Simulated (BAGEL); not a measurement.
# CH3F3Si (SiMeF3): RI-MP2/cc-pVDZ (density fitting with qzvpp-jkfit)

What is the energy change on altering one bond length of CH3F3Si (SiMeF3) at RI-MP2/cc-pVDZ (density fitting with qzvpp-jkfit)? 

The calculation is run with BAGEL 1.2.2.

4 further runs of the same task are left out: 2 that didn't finish, 2 set aside as unsound or not needed.

## (1) The structure to begin with

CH3F3Si has 8 atoms, charge 0, and is taken as a singlet. As SMILES, `C[Si](F)(F)F`. The coordinates come from a GFN2-xTB relaxation.

Bond lengths: Si1–C2 1.870 Å, Si1–F6 1.587 Å, Si1–F7 1.587 Å, Si1–F8 1.587 Å, C2–H3 1.086 Å, C2–H4 1.087 Å, C2–H5 1.087 Å. Some angles: C2–Si1–F6 114.4°, C2–Si1–F7 114.2°, C2–Si1–F8 114.4°, F6–Si1–F7 104.3°, F6–Si1–F8 104.0°, F7–Si1–F8 104.3°, Si1–C2–H3 111.3°, Si1–C2–H4 111.3°, Si1–C2–H5 111.3°, H3–C2–H4 107.6°.

## (2) The energy at RI-MP2/cc-pVDZ (density fitting with qzvpp-jkfit)

job.json

```json
{ "bagel": [

{
  "title": "molecule",
  "basis": "cc-pvdz.json",
  "df_basis": "qzvpp-jkfit",
  "angstrom": true,
  "geometry": [
    { "atom": "Si", "xyz": [      -0.001490,       0.002900,      -0.837970 ] },
    { "atom": "C", "xyz": [       0.001870,      -0.002810,       1.032360 ] },
    { "atom": "H", "xyz": [      -1.008150,       0.052670,       1.428860 ] },
    { "atom": "H", "xyz": [       0.557480,       0.842940,       1.428490 ] },
    { "atom": "H", "xyz": [       0.458820,      -0.908230,       1.423800 ] },
    { "atom": "F", "xyz": [       1.442290,      -0.020010,      -1.496840 ] },
    { "atom": "F", "xyz": [      -0.707120,       1.269360,      -1.483570 ] },
    { "atom": "F", "xyz": [      -0.743700,      -1.236820,      -1.495130 ] }
  ]
},

{
  "title": "hf"
},

{
  "title": "mp2",
  "ncore": 9
}

]}
```

The basis set cc-pVDZ is read from a file made from the Basis Set Exchange's data (not shown).

On the command line:

```bash
$ BAGEL_NUM_THREADS=1 BAGEL job.json > job.out
```

Output:

```text
* using 1 threads per process

  ===============================================================
  ===============================================================

  *** Geometry ***

  { "atom" : "Si", "xyz" : [     -0.002816,      0.005480,     -1.583534 ] },
  { "atom" : "C", "xyz" : [      0.003534,     -0.005310,      1.950878 ] },
  { "atom" : "H", "xyz" : [     -1.905127,      0.099532,      2.700154 ] },
  { "atom" : "H", "xyz" : [      1.053485,      1.592926,      2.699455 ] },
  { "atom" : "H", "xyz" : [      0.867044,     -1.716306,      2.690592 ] },
  { "atom" : "F", "xyz" : [      2.725533,     -0.037813,     -2.828618 ] },
  { "atom" : "F", "xyz" : [     -1.336263,      2.398743,     -2.803541 ] },
  { "atom" : "F", "xyz" : [     -1.405389,     -2.337251,     -2.825386 ] },

  Number of auxiliary basis functions:      488

  Since a DF basis is specified, we compute 2- and 3-index integrals:
    o Being stored without compression. Storage requirement is 0.031 GB

  Number of basis functions:       89
  Number of electrons      :       50

    * METHOD: MOLECULE                             0.20

  *** RHF ***

  === Nuclear Repulsion ===
   261.9277949919

      * DIIS with orbital gradients will be used.

  === RHF iteration (cc-pvdz.json) ===
      0       -626.77988729          0.01622711           0.06
      1       -626.98303147          0.00969340           0.05
      2       -627.07131889          0.00121001           0.05
      3       -627.07253267          0.00041765           0.05
      4       -627.07264592          0.00005439           0.05
      5       -627.07264929          0.00001269           0.06
      6       -627.07264950          0.00000360           0.06
      7       -627.07264951          0.00000063           0.06
      8       -627.07264951          0.00000022           0.06
      9       -627.07264951          0.00000006           0.06
     10       -627.07264951          0.00000002           0.06
     11       -627.07264951          0.00000000           0.06
    * SCF iteration converged.

    * Permanent dipole moment:
           (   -0.002416,     0.001222,    -1.327937) a.u.

    * METHOD: HF                                   0.81

  *** RHF ***

  === Nuclear Repulsion ===
   261.9277949919

      * DIIS with orbital gradients will be used.

  === RHF iteration (cc-pvdz.json) ===
      0       -627.07264951          0.00000000           0.05
    * SCF iteration converged.

    * Permanent dipole moment:
           (   -0.002416,     0.001223,    -1.327937) a.u.

  === DF-MP2 calculation ===

    * freezing 9 orbitals
    * 3-index integral transformation done
    * assembly done

      MP2 correlation energy:   -0.7942124126      0.04

      MP2 total energy:       -627.8668619276

    * METHOD: MP2                                  0.16

  ===============================================================
```

Run time: 1.5 s. Hardware: 1 thread of Intel Xeon 6975P-C (Granite Rapids), shared host; peak memory 0.12 GiB.

## (3) The distorted shape, same level

input.json

```json
{ "bagel" : [

{
  "title" : "molecule",
  "basis" : "cc-pvdz.json",
  "df_basis" : "qzvpp-jkfit",
  "angstrom" : true,
  "geometry" : [
    { "atom" : "Si", "xyz" : [    0.592274,    0.994670,   -0.312245 ] },
    { "atom" : "C", "xyz" : [    0.595634,    0.988960,    1.558085 ] },
    { "atom" : "H", "xyz" : [   -0.414386,    1.044440,    1.954585 ] },
    { "atom" : "H", "xyz" : [    1.151244,    1.834710,    1.954215 ] },
    { "atom" : "H", "xyz" : [    1.052584,    0.083540,    1.949525 ] },
    { "atom" : "F", "xyz" : [    2.036054,    0.971760,   -0.971115 ] },
    { "atom" : "F", "xyz" : [   -0.113356,    2.261130,   -0.957845 ] },
    { "atom" : "F", "xyz" : [   -0.743700,   -1.236820,   -1.495130 ] }
  ]
},
{
  "title" : "hf"
},
{
  "title" : "mp2",
  "ncore" : 9
}

]}
```

The basis set cc-pVDZ is read from a file made from the Basis Set Exchange's data (not shown).

On the command line:

```bash
$ BAGEL_NUM_THREADS=1 BAGEL input.json > input.out
```

Output:

```text
* using 1 threads per process

  ===============================================================
  ===============================================================

  *** Geometry ***

  { "atom" : "Si", "xyz" : [      1.119236,      1.879654,     -0.590058 ] },
  { "atom" : "C", "xyz" : [      1.125585,      1.868864,      2.944354 ] },
  { "atom" : "H", "xyz" : [     -0.783076,      1.973706,      3.693630 ] },
  { "atom" : "H", "xyz" : [      2.175536,      3.467099,      3.692931 ] },
  { "atom" : "H", "xyz" : [      1.989095,      0.157868,      3.684068 ] },
  { "atom" : "F", "xyz" : [      3.847584,      1.836360,     -1.835141 ] },
  { "atom" : "F", "xyz" : [     -0.214212,      4.272916,     -1.810065 ] },
  { "atom" : "F", "xyz" : [     -1.405389,     -2.337251,     -2.825386 ] },

  Number of auxiliary basis functions:      488

  Since a DF basis is specified, we compute 2- and 3-index integrals:
    o Being stored without compression. Storage requirement is 0.031 GB

  Number of basis functions:       89
  Number of electrons      :       50

    * METHOD: MOLECULE                             0.22

  *** RHF ***

  === Nuclear Repulsion ===
   229.2297043892

      * DIIS with orbital gradients will be used.

  === RHF iteration (cc-pvdz.json) ===
      0       -626.44587730          0.01729089           0.07
      1       -626.57103563          0.01639258           0.07
      2       -626.84440671          0.00247616           0.07
      3       -626.85021074          0.00097691           0.07
      4       -626.85142113          0.00028809           0.07
      5       -626.85154855          0.00007517           0.07
      6       -626.85156432          0.00003685           0.07
      7       -626.85156874          0.00001391           0.10
      8       -626.85156931          0.00000576           0.07
      9       -626.85156936          0.00000249           0.08
     10       -626.85156938          0.00000138           0.07
     11       -626.85156938          0.00000093           0.07
     12       -626.85156939          0.00000054           0.08
     13       -626.85156939          0.00000021           0.07
     14       -626.85156939          0.00000010           0.07
     15       -626.85156939          0.00000004           0.07
     16       -626.85156939          0.00000002           0.07
     17       -626.85156939          0.00000001           0.07
    * SCF iteration converged.

    * Permanent dipole moment:
           (   -1.094177,    -1.817764,    -2.505326) a.u.

    * METHOD: HF                                   1.51

  *** RHF ***

  === Nuclear Repulsion ===
   229.2297043892

      * DIIS with orbital gradients will be used.

  === RHF iteration (cc-pvdz.json) ===
      0       -626.85156939          0.00000001           0.07
    * SCF iteration converged.

    * Permanent dipole moment:
           (   -1.094178,    -1.817765,    -2.505327) a.u.

  === DF-MP2 calculation ===

    * freezing 9 orbitals
    * 3-index integral transformation done
    * assembly done

      MP2 correlation energy:   -0.8192232247      0.05

      MP2 total energy:       -627.6707926127

    * METHOD: MP2                                  0.21

  ===============================================================
```

It took 2.3 s on 1 thread of Intel Xeon 6975P-C (Granite Rapids), shared host; peak memory 0.12 GiB.

## (4) Results

Level: RI-MP2/cc-pVDZ (density fitting with qzvpp-jkfit), 9 core orbitals frozen.

```
                                                          quantity          value
                                         first shape: total energy  -627.86686 Eh
          first shape: correlation energy (9 core orbitals frozen)     -794.2 mEh
                                     distorted shape: total energy  -627.67079 Eh
      distorted shape: correlation energy (9 core orbitals frozen)     -819.2 mEh
energy change with the Si1–F8 bond stretched from 1.587 to 2.857 Å       5.335 eV
```

In words: One bond (distorted shape) is far stretched, which a spin-restricted single reference describes badly; perturbation theory on it can break down and give far too much correlation. With the Si1–F8 bond stretched from 1.587 to 2.857 Å the energy rises by 5.34 eV (123 kcal/mol). The first shape isn't relaxed at this level, so the change isn't measured from a minimum. A restricted reference can't describe the breaking bond well at this length.
